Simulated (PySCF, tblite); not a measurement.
**C4H10BBrN2: geometry, infrared bands and NMR shifts**

Wanted: the infrared bands and NMR shifts of C4H10BBrN2 (`CC[C@@H]1CNB(Br)N1`), by calculation.

Computed with tblite 0.8.0 and PySCF 2.14.0, with density-fitted response routines of our own, on a single molecule in the gas phase. Atoms count from 0, in the outputs and in this text.

**1. The molecule as given**

18 atoms, charge 0, multiplicity 1; geometry from: force field or distance geometry start.

Bonds of the start (Å): C0–C1 1.51, C1–C2 1.54, C2–C3 1.54, C3–N4 1.46, N4–B5 1.50, B5–Br6 2.01, B5–N7 1.51, N7–C2 1.47, C0–H8 1.11, C0–H9 1.12, C0–H10 1.11, C1–H11 1.11, C1–H12 1.13, C2–H13 1.12, C3–H14 1.10, C3–H15 1.13, N4–H16 1.05, N7–H17 1.04.

**2. Optimising the geometry with GFN2-xTB**

Job settings and geometry (Å):

```
{"job": {"kind": "relax", "xc": "GFN2-xTB", "basis": "xTB"}, "charge": 0, "multiplicity": 1}
C     -2.403700     0.102900     0.032500
C     -1.165100     0.496500     0.810400
C      0.126600     0.388900    -0.027900
C      0.447300    -1.055700    -0.455800
N      1.898200    -1.227900    -0.468800
B      2.345800    -0.042600     0.337200
Br     4.274000     0.290400     0.776900
N      1.261000     0.924100     0.730000
H     -2.361300    -0.961900    -0.277500
H     -3.313100     0.243400     0.677900
H     -2.519900     0.746500    -0.868200
H     -1.282400     1.537500     1.172000
H     -1.077600    -0.155400     1.729100
H     -0.018800     0.997200    -0.962000
H      0.001700    -1.287200    -1.439800
H      0.029700    -1.787000     0.299800
H      2.237400    -1.054100    -1.448800
H      1.511700     1.850800     0.338000
```

Started as:

```console
$ OMP_NUM_THREADS=1 python probes_run.py task.json out
```

One launch serves the whole session: the jobs run in the order shown.

**Question.** This job is followed by: GFN2-xTB harmonic vibrations, gas phase; GIAO PBE0/pcSseg-1 NMR shielding, non-relativistic, gas phase. Predict these results of the whole session: strongest single infrared mode (GFN2-xTB); zero-point energy (GFN2-xTB); 13C shifts against TMS (PBE0/pcSseg-1); 1H shifts against TMS (PBE0/pcSseg-1, means over atoms taken as alike); 15N shifts against NH3 (PBE0/pcSseg-1); 11B shifts against BF3·OEt2 (PBE0/pcSseg-1); 79Br shifts against HBr (PBE0/pcSseg-1); surface potential, least and greatest.

The runs gave:

| quantity | value |
| --- | --- |
| strongest single infrared mode (GFN2-xTB) | 1400 cm⁻¹, 237 km/mol |
| zero-point energy (GFN2-xTB) | 93.0 kcal/mol |
| 13C shifts against TMS (PBE0/pcSseg-1) | 62.0, 53.9, 38.7, 11.7 ppm |
| 1H shifts against TMS (PBE0/pcSseg-1, means over atoms taken as alike) | 3.85, 3.75, 3.33, 2.46, 2.23, 1.52, 1.39, 0.86 ppm |
| 15N shifts against NH3 (PBE0/pcSseg-1) | 100.8, 80.8 ppm |
| 11B shifts against BF3·OEt2 (PBE0/pcSseg-1) | 25.0 ppm |
| 79Br shifts against HBr (PBE0/pcSseg-1) | -83 ppm |
| surface potential, least and greatest | -0.78 V and 1.57 V |

**Reading.** The optimisation took 84 steps and gained 1.469 eV; among the close pairs (by a distance rule), B5–Br6 changed most, from 2.006 to 1.883 Å. No mode is imaginary among the 48: a minimum at this level. The strongest single mode, at 1400 cm⁻¹, is carried by N7, B5, H13, H17. GFN2-xTB is a fitted tight-binding method: band positions and strengths are rough. Its intensities can rank the bands wrongly. The most deshielded carbon is C2 (sp3 CH bonded to N), at 62.0 ppm: pulled downfield by the heteroatom. At PBE0/pcSseg-1: The widest tensor belongs to Br6: span 498 ppm, with a paramagnetic part of -419 ppm. Spin-orbit coupling is left out, which matters for shieldings and couplings at and beside the heavy atoms.

Wall time with 18 atoms in the input: PBE0/pcSseg-1 NMR shielding in PySCF, 50 s, on one thread of Arm Neoverse V2. The hosts were shared with other jobs.
